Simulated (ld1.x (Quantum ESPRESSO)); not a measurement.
# A TM potential for Pt, from input to tests

Task: generate the file, and judge it by its errors in other configurations, its logarithmic derivatives, its ghosts and its cutoff.

Program: ld1.x (Quantum ESPRESSO) 7.5. Reference atom: PBE, scalar-relativistic, spherical and spin-unpolarised. All values are calculated.

## (1) The design

Typed settings, in words:

```
element                        : platinum (Pt, Z = 78)
type                           : norm-conserving Troullier–Martins (Kleinman–Bylander form)
frozen core                    : [Kr] 4d10
valence charge                 : 32
reference configuration        : 4f14 5s2 5p6 5d9 6s1 6p0
partial waves                  : 5p (bound): rc 1.30 bohr; 5d (bound): rc 2.30 bohr; 4f (bound): rc 0.95 bohr; 5s (bound): rc 0.95 bohr
occupied shells without a wave : 6s
local potential                : the s channel
core correction                : not asked for
```

The outer shells as boxes (Hund's rule for the drawing; the calculation is spin-unpolarised):

```
[Kr] core
4d [↑↓][↑↓][↑↓][↑↓][↑↓]
4f [↑↓][↑↓][↑↓][↑↓][↑↓][↑↓][↑↓]
5s [↑↓]
5p [↑↓][↑↓][↑↓]
5d [↑↓][↑↓][↑↓][↑↓][↑ ]
6s [↑ ]
6p [  ][  ][  ]
```

The nodes and maxima of the atom's own shells, from an earlier all-electron run, set the scale for the radii.

All-electron outer shells of the reference configuration (PBE, scalar-relativistic, ld1.x):

```
shell  level (eV)  outermost node (bohr)  outermost maximum (bohr)
   4p     -519.93                   0.22                      0.41
   4d     -306.83                   0.20                      0.42
   5s     -101.82                   0.49                      0.87
   4f      -70.08                      –                      0.38
   5p      -56.02                   0.53                      0.98
   5d       -6.14                   0.57                      1.26
   6s       -5.66                   1.14                      2.38
   6p       -0.84                   1.36                      3.69
```

## (2) Generation

File Pt.in:

```
 &input
   title='Pt', zed=78., rel=1, dft='PBE', iswitch=3,
   config='[Xe] 4f14 5d9 6s1 6p0',
   nld=4, rlderiv=2.50, eminld=-9.0, emaxld=5.0, deld=0.04
 /
 &inputp
   pseudotype=2, tm=.true., lloc=0,
   nlcc=.false.,
   file_pseudopw='Pt.UPF', file_wfcaegen='ae.wfc', file_wfcncgen='nc.wfc', file_beta='beta', file_chi='chi'
 /
4
5P  2  1   6.00   0.00  1.30  1.30  0.0
5D  3  2   9.00   0.00  2.30  2.30  0.0
4F  4  3  14.00   0.00  0.95  0.95  0.0
5S  1  0   2.00   0.00  0.95  0.95  0.0
 &test
   configts(1)='4f14 5s2 5p6 5d9 6s1 6p0'
 /
```

Launch:

```
$ ld1.x < Pt.in > Pt.out
```

Output in Pt.out (without the banner and most projector matrices):

```text
     Program LD1 v.7.5
     --------------------------- All-electron run ----------------------------

     Pt
     scalar relativistic calculation

     atomic number is 78.00
     dft =PBE   lsd =0 sic =0 latt =0  beta=0.20 tr2=1.0E-14
     Exchange-correlation= PBE
                           (   1   4   3   4   0   0   0)
     mesh =1277 r(mesh) =  98.81913 a.u. xmin = -7.00 dx = 0.01250
     1 Ry =  13.60569312 eV, c = 137.03599908

     n l     nl                  e(Ry)          e(Ha)          e(eV)
     1 0     1S 1( 2.00)     -5765.1789     -2882.5894    -78439.2542
     2 0     2S 1( 2.00)     -1012.7710      -506.3855    -13779.4512
     2 1     2P 1( 6.00)      -877.5779      -438.7889    -11940.0552
     3 0     3S 1( 2.00)      -237.8928      -118.9464     -3236.6959
     3 1     3P 1( 6.00)      -198.5305       -99.2653     -2701.1453
     4 0     4S 1( 2.00)       -51.1201       -25.5601      -695.5248
     4 1     4P 1( 6.00)       -38.2145       -19.1072      -519.9347
     3 2     3D 1(10.00)      -155.8883       -77.9441     -2120.9682
     5 0     5S 1( 2.00)        -7.4835        -3.7418      -101.8186
     5 1     5P 1( 6.00)        -4.1173        -2.0586       -56.0182
     4 2     4D 1(10.00)       -22.5518       -11.2759      -306.8335
     4 3     4F 1(14.00)        -5.1506        -2.5753       -70.0775
     5 2     5D 1( 9.00)        -0.4514        -0.2257        -6.1410
     6 0     6S 1( 1.00)        -0.4159        -0.2080        -5.6590
     6 1     6P 1( 0.00)        -0.0618        -0.0309        -0.8404

     final scf error:  8.4E-15 reached in  33 iterations

     Etot =  -36827.040744 Ry,  -18413.520372 Ha, -501057.414987 eV

     Ekin =   41083.472486 Ry,   20541.736243 Ha,  558969.119073 eV
     Encl =  -91527.342179 Ry,  -45763.671089 Ha,-1245292.930048 eV
     Eh   =   14325.193858 Ry,    7162.596929 Ha,  194904.191556 eV
     Exc  =    -708.364909 Ry,    -354.182454 Ha,   -9637.795568 eV

     normalization and overlap integrals

     s(1S/1S) =  1.000000  <r> =   0.0171  <r2> =    0.0004  r(max) =   0.0106
     s(2S/2S) =  1.000000  <r> =   0.0723  <r2> =    0.0062  r(max) =   0.0612
     s(2P/2P) =  1.000000  <r> =   0.0652  <r2> =    0.0052  r(max) =   0.0507
     s(3S/3S) =  1.000000  <r> =   0.1871  <r2> =    0.0400  r(max) =   0.1726
     s(3P/3P) =  1.000000  <r> =   0.1882  <r2> =    0.0411  r(max) =   0.1726
     s(4S/4S) =  1.000000  <r> =   0.4150  <r2> =    0.1944  r(max) =   0.3890
     s(4P/4P) =  1.000000  <r> =   0.4419  <r2> =    0.2219  r(max) =   0.4089
     s(3D/3D) =  1.000000  <r> =   0.1704  <r2> =    0.0340  r(max) =   0.1396
     s(5S/5S) =  1.000000  <r> =   0.9525  <r2> =    1.0184  r(max) =   0.8657
     s(5P/5P) =  1.000000  <r> =   1.1047  <r2> =    1.3824  r(max) =   0.9810
     s(4D/4D) =  1.000000  <r> =   0.4682  <r2> =    0.2534  r(max) =   0.4193
     s(4F/4F) =  1.000000  <r> =   0.5162  <r2> =    0.3247  r(max) =   0.3842
     s(5D/5D) =  1.000000  <r> =   1.6991  <r2> =    3.5189  r(max) =   1.2596
     s(6S/6S) =  1.000000  <r> =   2.9330  <r2> =    9.9362  r(max) =   2.3828
     s(6P/6P) =  1.000000  <r> =   5.0579  <r2> =   31.0052  r(max) =   3.6906

     ------------------------ End of All-electron run ------------------------

     --------------------- Generating NC pseudopotential ---------------------

      Generating local pot.: lloc=0, matching radius rcloc =   0.9500

      Wfc   5P  rcut= 1.308  Using Troullier-Martins method

      Wfc   5D  rcut= 2.324  Using Troullier-Martins method

      Wfc   4F  rcut= 0.945  Using Troullier-Martins method

     ------------------- End of pseudopotential generation -------------------

     [... the all-electron block is printed once more ...]


     Computing logarithmic derivative in   2.48945

       Warning: n=4, l=3 expected 0 nodes, found 1
       Setting wfc to zero for this iteration
       (This warning will only be printed once per wavefunction)

     Computing logarithmic derivative in   2.48945
     Computing the partial wave expansion
       no projector for channel:   0
     R is outside the sphere for l=    1 j= 0.00
     R is outside the sphere for l=    2 j= 0.00
     R is outside the sphere for l=    3 j= 0.00

     ---------------------- Testing the pseudopotential ----------------------

     Pt
     scalar relativistic calculation

     atomic number is 78.00   valence charge is 32.00
     dft =PBE   lsd =0 sic =0 latt =0  beta=0.20 tr2=1.0E-14
     mesh =1277 r(mesh) =  98.81913 xmin = -7.00 dx = 0.01250

     n l     nl             e AE (Ry)        e PS (Ry)    De AE-PS (Ry)
     4 3     4F   1(14.00)       -5.15060       -5.15064        0.00004
     1 0     5S   1( 2.00)       -7.48353       -7.48373        0.00020
     2 1     5P   1( 6.00)       -4.11726       -4.11731        0.00004
     3 2     5D   1( 9.00)       -0.45135       -0.45135        0.00000
     2 0     6S   1( 1.00)       -0.41593       -0.42391        0.00798  !
     3 1     6P   1( 0.00)       -0.06177       -0.06277        0.00101

     eps = 8.3E-15  iter = 23

     Etot =  -36827.040744 Ry,  -18413.520372 Ha, -501057.414987 eV
     Etotps = -1029.998291 Ry,    -514.999145 Ha,  -14013.840660 eV

     Ekin =    1035.833499 Ry,     517.916750 Ha,   14093.232717 eV
     Encl =   -1905.652229 Ry,    -952.826114 Ha,  -25927.719425 eV
     Ehrt =     935.567909 Ry,     467.783955 Ha,   12729.049868 eV
     Ecxc =     -71.323686 Ry,     -35.661843 Ha,    -970.408187 eV
     Epseu=   -1024.423784 Ry,    -512.211892 Ha,  -13937.995633 eV

     ---------------------- End of pseudopotential test ----------------------
```

Wall time 2.4 s (1 thread of Neoverse-V1, shared host). This counts the later configuration tests of the new file too.

Partial waves on a coarse radial grid (AE all-electron, PS pseudo):

| r (bohr) | 4f AE | 4f PS |
| --- | --- | --- |
| 0.115 | 0.3200 | 0.0493 |
| 0.230 | 1.0606 | 0.5226 |
| 0.345 | 1.4071 | 1.3111 |
| 0.460 | 1.3750 | 1.6066 |
| 0.575 | 1.1802 | 1.3497 |
| 0.690 | 0.9516 | 0.9982 |
| 0.805 | 0.7423 | 0.7459 |
| 0.920 | 0.5683 | 0.5683 |
| 1.035 | 0.4301 | 0.4301 |
| 1.150 | 0.3232 | 0.3232 |
| 1.265 | 0.2419 | 0.2419 |
| 1.380 | 0.1807 | 0.1807 |
| 1.495 | 0.1349 | 0.1349 |
| 1.610 | 0.1008 | 0.1008 |
| 1.725 | 0.0753 | 0.0753 |
| 1.840 | 0.0564 | 0.0564 |
| 1.955 | 0.0422 | 0.0422 |
| 2.070 | 0.0317 | 0.0317 |
| 2.185 | 0.0238 | 0.0238 |
| 2.300 | 0.0179 | 0.0179 |
| 2.415 | 0.0135 | 0.0135 |
| 2.530 | 0.0102 | 0.0102 |
| 2.645 | 0.0077 | 0.0077 |
| 2.760 | 0.0058 | 0.0058 |
| 2.875 | 0.0044 | 0.0044 |
| 2.990 | 0.0033 | 0.0033 |

## (3) Testing the new file in other configurations

File Pt.test.in:

```
 &input
   title='Pt', zed=78., rel=1, dft='PBE', iswitch=2,
   config='[Xe] 4f14 5d9 6s1 6p0'
 /
 &test
   file_pseudo='Pt.UPF', nconf=8,
   configts(1)='4f14 5s2 5p6 5d9 6s1 6p0',
   configts(2)='4f14 5s2 5p6 5d9 6s0 6p0',
   configts(3)='4f14 5s2 5p6 5d8 6s0 6p0',
   configts(4)='4f14 5s2 5p6 5d7 6s0 6p0',
   configts(5)='4f14 5s2 5p5 5d9 6s1 6p0',
   configts(6)='4f14 5s2 5p6 5d9 6s0.5 6p0',
   configts(7)='4f14 5s2 5p6 5d8 6s2 6p0',
   configts(8)='4f14 5s2 5p6 5d9 6s0 6p1'
 /
```

Launch:

```
$ ld1.x < Pt.test.in > Pt.test.out
```

Pt.test.out, the pseudopotential blocks, each with the warnings that came before it:

```text
     Warning: n=4, l=3 expected 0 nodes, found 1
     ---------------------- Testing the pseudopotential ----------------------

     Pt
     scalar relativistic calculation

     atomic number is 78.00   valence charge is 32.00
     dft =PBE   lsd =0 sic =0 latt =0  beta=0.20 tr2=1.0E-14
     mesh =1277 r(mesh) =  98.81913 xmin = -7.00 dx = 0.01250

     n l     nl             e AE (Ry)        e PS (Ry)    De AE-PS (Ry)
     4 3     4F   1(14.00)       -5.15060       -5.15064        0.00004
     1 0     5S   1( 2.00)       -7.48353       -7.48373        0.00020
     2 1     5P   1( 6.00)       -4.11726       -4.11731        0.00004
     3 2     5D   1( 9.00)       -0.45135       -0.45135        0.00000
     2 0     6S   1( 1.00)       -0.41593       -0.42391        0.00798  !
     3 1     6P   1( 0.00)       -0.06177       -0.06277        0.00101

     eps = 9.4E-15  iter = 17

     Etot =  -36827.040744 Ry,  -18413.520372 Ha, -501057.414987 eV
     Etotps = -1029.998287 Ry,    -514.999144 Ha,  -14013.840611 eV

     Ekin =    1035.833504 Ry,     517.916752 Ha,   14093.232779 eV
     Encl =   -1905.652225 Ry,    -952.826113 Ha,  -25927.719377 eV
     Ehrt =     935.567907 Ry,     467.783953 Ha,   12729.049834 eV
     Ecxc =     -71.323686 Ry,     -35.661843 Ha,    -970.408186 eV
     Epseu=   -1024.423786 Ry,    -512.211893 Ha,  -13937.995660 eV

     ---------------------- End of pseudopotential test ----------------------

     ---------------------- Testing the pseudopotential ----------------------

     Pt
     [...]
     n l     nl             e AE (Ry)        e PS (Ry)    De AE-PS (Ry)
     4 3     4F   1(14.00)       -5.75245       -5.76399        0.01155  !
     1 0     5S   1( 2.00)       -8.08868       -8.09443        0.00574  !
     2 1     5P   1( 6.00)       -4.72626       -4.73115        0.00489
     3 2     5D   1( 9.00)       -1.05131       -1.05498        0.00367
     2 0     6S   1( 0.00)       -0.94666       -0.95868        0.01202  !
     3 1     6P   1( 0.00)       -0.48931       -0.49308        0.00378

     eps = 5.1E-15  iter = 16

     Etot =  -36826.365005 Ry,  -18413.182502 Ha, -501048.221089 eV
     Etotps = -1029.312317 Ry,    -514.656158 Ha,  -14004.507509 eV
     dEtot_ae =       0.675739 Ry
     dEtot_ps =       0.685970 Ry,   Delta E=      -0.010231 Ry

     [...]
     ---------------------- End of pseudopotential test ----------------------

     ---------------------- Testing the pseudopotential ----------------------

     Pt
     [...]
     n l     nl             e AE (Ry)        e PS (Ry)    De AE-PS (Ry)
     4 3     4F   1(14.00)       -6.69553       -6.70378        0.00825  !
     1 0     5S   1( 2.00)       -9.02316       -9.02932        0.00616  !
     2 1     5P   1( 6.00)       -5.64791       -5.65359        0.00568  !
     3 2     5D   1( 8.00)       -1.90197       -1.90629        0.00432
     2 0     6S   1( 0.00)       -1.62679       -1.64307        0.01628  !
     3 1     6P   1( 0.00)       -1.05468       -1.06119        0.00651  !

     eps = 2.8E-15  iter = 23

     Etot =  -36824.897554 Ry,  -18412.448777 Ha, -501028.255408 eV
     Etotps = -1027.840628 Ry,    -513.920314 Ha,  -13984.484160 eV
     dEtot_ae =       2.143189 Ry
     dEtot_ps =       2.157659 Ry,   Delta E=      -0.014470 Ry

     [...]
     ---------------------- End of pseudopotential test ----------------------

     ---------------------- Testing the pseudopotential ----------------------

     Pt
     [...]
     n l     nl             e AE (Ry)        e PS (Ry)    De AE-PS (Ry)
     4 3     4F   1(14.00)       -7.76201       -7.76303        0.00102
     1 0     5S   1( 2.00)      -10.07200      -10.07735        0.00535  !
     2 1     5P   1( 6.00)       -6.67718       -6.68277        0.00559  !
     3 2     5D   1( 7.00)       -2.84915       -2.85314        0.00399
     2 0     6S   1( 0.00)       -2.37844       -2.39957        0.02113  !
     3 1     6P   1( 0.00)       -1.70109       -1.71095        0.00986  !

     eps = 5.1E-15  iter = 18

     Etot =  -36822.529665 Ry,  -18411.264833 Ha, -500996.038641 eV
     Etotps = -1025.468003 Ry,    -512.734001 Ha,  -13952.202956 eV
     dEtot_ae =       4.511078 Ry
     dEtot_ps =       4.530284 Ry,   Delta E=      -0.019206 Ry

     [...]
     ---------------------- End of pseudopotential test ----------------------

     ---------------------- Testing the pseudopotential ----------------------

     Pt
     [...]
     n l     nl             e AE (Ry)        e PS (Ry)    De AE-PS (Ry)
     4 3     4F   1(14.00)       -6.18655       -6.20342        0.01687  !
     1 0     5S   1( 2.00)       -8.45774       -8.46412        0.00638  !
     2 1     5P   1( 5.00)       -5.05771       -5.06286        0.00515  !
     3 2     5D   1( 9.00)       -1.27989       -1.27986       -0.00003
     2 0     6S   1( 1.00)       -1.04117       -1.05412        0.01295  !
     3 1     6P   1( 0.00)       -0.54108       -0.54468        0.00360

     eps = 9.2E-15  iter = 24

     Etot =  -36822.472734 Ry,  -18411.236367 Ha, -500995.264052 eV
     Etotps = -1025.422481 Ry,    -512.711241 Ha,  -13951.583598 eV
     dEtot_ae =       4.568009 Ry
     dEtot_ps =       4.575806 Ry,   Delta E=      -0.007797 Ry

     [...]
     ---------------------- End of pseudopotential test ----------------------

     ---------------------- Testing the pseudopotential ----------------------

     Pt
     [...]
     n l     nl             e AE (Ry)        e PS (Ry)    De AE-PS (Ry)
     4 3     4F   1(14.00)       -5.43994       -5.44537        0.00543  !
     1 0     5S   1( 2.00)       -7.77463       -7.77744        0.00282
     2 1     5P   1( 6.00)       -4.41039       -4.41274        0.00234
     3 2     5D   1( 9.00)       -0.74113       -0.74291        0.00177
     2 0     6S   1( 0.50)       -0.67339       -0.68333        0.00994  !
     3 1     6P   1( 0.00)       -0.26378       -0.26608        0.00230

     eps = 7.7E-15  iter = 18

     Etot =  -36826.769265 Ry,  -18413.384633 Ha, -501053.721335 eV
     Etotps = -1029.722209 Ry,    -514.861104 Ha,  -14010.084377 eV
     dEtot_ae =       0.271478 Ry
     dEtot_ps =       0.276078 Ry,   Delta E=      -0.004600 Ry

     [...]
     ---------------------- End of pseudopotential test ----------------------

     ---------------------- Testing the pseudopotential ----------------------

     Pt
     [...]
     n l     nl             e AE (Ry)        e PS (Ry)    De AE-PS (Ry)
     4 3     4F   1(14.00)       -5.35996       -5.34479       -0.01516  !
     1 0     5S   1( 2.00)       -7.68517       -7.67951       -0.00566  !
     2 1     5P   1( 6.00)       -4.30656       -4.30185       -0.00472
     3 2     5D   1( 8.00)       -0.59130       -0.58793       -0.00337
     2 0     6S   1( 2.00)       -0.47787       -0.48543        0.00756  !
     3 1     6P   1( 0.00)       -0.08528       -0.08586        0.00058

     eps = 4.4E-16  iter = 25

     Etot =  -36826.966904 Ry,  -18413.483452 Ha, -501056.410345 eV
     Etotps = -1029.934090 Ry,    -514.967045 Ha,  -14012.967172 eV
     dEtot_ae =       0.073840 Ry
     dEtot_ps =       0.064197 Ry,   Delta E=       0.009643 Ry

     [...]
     ---------------------- End of pseudopotential test ----------------------

     ---------------------- Testing the pseudopotential ----------------------

     Pt
     [...]
     n l     nl             e AE (Ry)        e PS (Ry)    De AE-PS (Ry)
     4 3     4F   1(14.00)       -5.29917       -5.30608        0.00691  !
     1 0     5S   1( 2.00)       -7.63424       -7.63714        0.00290
     2 1     5P   1( 6.00)       -4.26994       -4.27220        0.00226
     3 2     5D   1( 9.00)       -0.59640       -0.59777        0.00137
     2 0     6S   1( 0.00)       -0.52392       -0.53322        0.00930  !
     3 1     6P   1( 1.00)       -0.13489       -0.13644        0.00155

     eps = 3.6E-16  iter = 18

     Etot =  -36826.669673 Ry,  -18413.334837 Ha, -501052.366315 eV
     Etotps = -1029.619733 Ry,    -514.809867 Ha,  -14008.690126 eV
     dEtot_ae =       0.371071 Ry
     dEtot_ps =       0.378554 Ry,   Delta E=      -0.007483 Ry

     [...]
     ---------------------- End of pseudopotential test ----------------------
```

Energies count from the reference configuration 4f14 5s2 5p6 5d9 6s1 6p0; the error is all-electron less pseudo.

```tsv
valence configuration	charge	ΔE all-electron (eV)	error AE − PS (meV)
4f14 5s2 5p6 5d9 6s0 6p0	+1	9.194	-139
4f14 5s2 5p6 5d8 6s0 6p0	+2	29.160	-197
4f14 5s2 5p6 5d7 6s0 6p0	+3	61.376	-261
4f14 5s2 5p5 5d9 6s1 6p0	+1	62.151	-106
4f14 5s2 5p6 5d9 6s0.5 6p0	+0.5	3.694	-63
4f14 5s2 5p6 5d8 6s2 6p0	0	1.005	+131
4f14 5s2 5p6 5d9 6s0 6p1	0	5.049	-102
```

## (4) Logarithmic derivatives

Taken from the files of the generation run. The phase is arctan(r·u′/u) with u = r·R, unwrapped, with energies in Ry. A pole is an energy at which the radial function vanishes at the test radius. The pseudo phase is shifted by a multiple of π to meet the all-electron one at the reference energy. Levels narrower than the energy grid can be missing from the poles. The last column is the largest difference on the grid between −1 and +1 Ry.

| channel | radius (bohr) | reference (Ry) | poles AE | poles PS | window around the reference with phases within 0.05 rad (Ry) | largest difference near zero (rad) |
| --- | --- | --- | --- | --- | --- | --- |
| s | 2.49 | -7.48 | -7.46, 2.17 | -7.46, 2.09 | the whole range | 0.046 |
| p | 2.49 | -4.12 | -4.05, 4.07 | -4.05, 3.97 | the whole range | 0.036 |
| d | 2.49 | -0.45 | 0.04 | 0.04 | below 3.0 | 0.001 |
| f | 2.49 | -5.15 | -5.14, 4.13 | -5.14, 4.38 | below 1.6 | 0.007 |

Phases (rad) along the scan:

| E (Ry) | s AE | s PS | p AE | p PS |
| --- | --- | --- | --- | --- |
| -9.00 | 1.426 | 1.426 | 1.430 | 1.430 |
| -8.52 | 1.420 | 1.420 | 1.426 | 1.426 |
| -8.04 | 1.412 | 1.412 | 1.421 | 1.421 |
| -7.56 | 1.359 | 1.359 | 1.415 | 1.415 |
| -7.08 | -1.726 | -1.726 | 1.409 | 1.409 |
| -6.60 | -1.738 | -1.738 | 1.402 | 1.402 |
| -6.12 | -1.747 | -1.747 | 1.393 | 1.393 |
| -5.64 | -1.757 | -1.757 | 1.381 | 1.381 |
| -5.16 | -1.768 | -1.768 | 1.365 | 1.365 |
| -4.68 | -1.782 | -1.782 | 1.333 | 1.333 |
| -4.20 | -1.798 | -1.798 | 0.662 | 0.661 |
| -3.72 | -1.818 | -1.818 | -1.733 | -1.733 |
| -3.24 | -1.844 | -1.844 | -1.777 | -1.777 |
| -2.76 | -1.880 | -1.880 | -1.806 | -1.806 |
| -2.28 | -1.932 | -1.933 | -1.836 | -1.837 |
| -1.80 | -2.015 | -2.017 | -1.874 | -1.874 |
| -1.32 | -2.170 | -2.176 | -1.925 | -1.926 |
| -0.84 | -2.535 | -2.555 | -2.003 | -2.005 |
| -0.36 | -3.413 | -3.459 | -2.136 | -2.140 |
| 0.12 | -4.151 | -4.176 | -2.406 | -2.418 |
| 0.60 | -4.437 | -4.451 | -3.029 | -3.061 |
| 1.08 | -4.569 | -4.579 | -3.847 | -3.876 |
| 1.56 | -4.647 | -4.655 | -4.266 | -4.282 |
| 2.04 | -4.700 | -4.708 | -4.454 | -4.464 |
| 2.52 | -4.742 | -4.750 | -4.557 | -4.564 |
| 3.00 | -4.777 | -4.787 | -4.622 | -4.628 |
| 3.48 | -4.812 | -4.823 | -4.668 | -4.675 |
| 3.96 | -4.849 | -4.863 | -4.705 | -4.712 |
| 4.44 | -4.892 | -4.911 | -4.736 | -4.743 |
| 4.92 | -4.947 | -4.978 | -4.764 | -4.773 |

## (5) Cutoff and ghost test in a Bessel basis

A separate test, outside the generator: the pseudo-atom's Hamiltonian at the reference potential is diagonalised in spherical Bessel functions j_l(qr) that vanish at 20 bohr, with q² up to the cutoff.

Even at 400 Ry an occupied level stays 12 mRy from its reference, so no cutoffs are read. The ghost test is not conclusive.

## (6) What came out

| quantity | value |
| --- | --- |
| cutoffs | not determined |
| bound ghosts | not determined |
| largest miss of a reference level | 109 meV (6s) |
| largest test error (AE − PS) | -261 meV, for 4f14 5s2 5p6 5d7 6s0 6p0 |
| largest phase difference near zero energy, channels read | 0.046 rad |

What this shows: Already in the reference configuration the 6s level is off by 109 meV; it has no partial wave or projector of its own. By total energies transferability is poor: the largest error is 261 meV on 61.4 eV, for 4f14 5s2 5p6 5d7 6s0 6p0. That test lies far up in energy; among those under 40 eV, nearer to bonding, the largest error is 197 meV. Even at 400 Ry an occupied level stays 12 mRy from its reference, so no cutoffs are read. Ghosts could not be judged. Near zero energy the largest phase difference among the channels read is 0.05 rad, in the s channel. These are tests on the free atom; a crystal test is still owed.
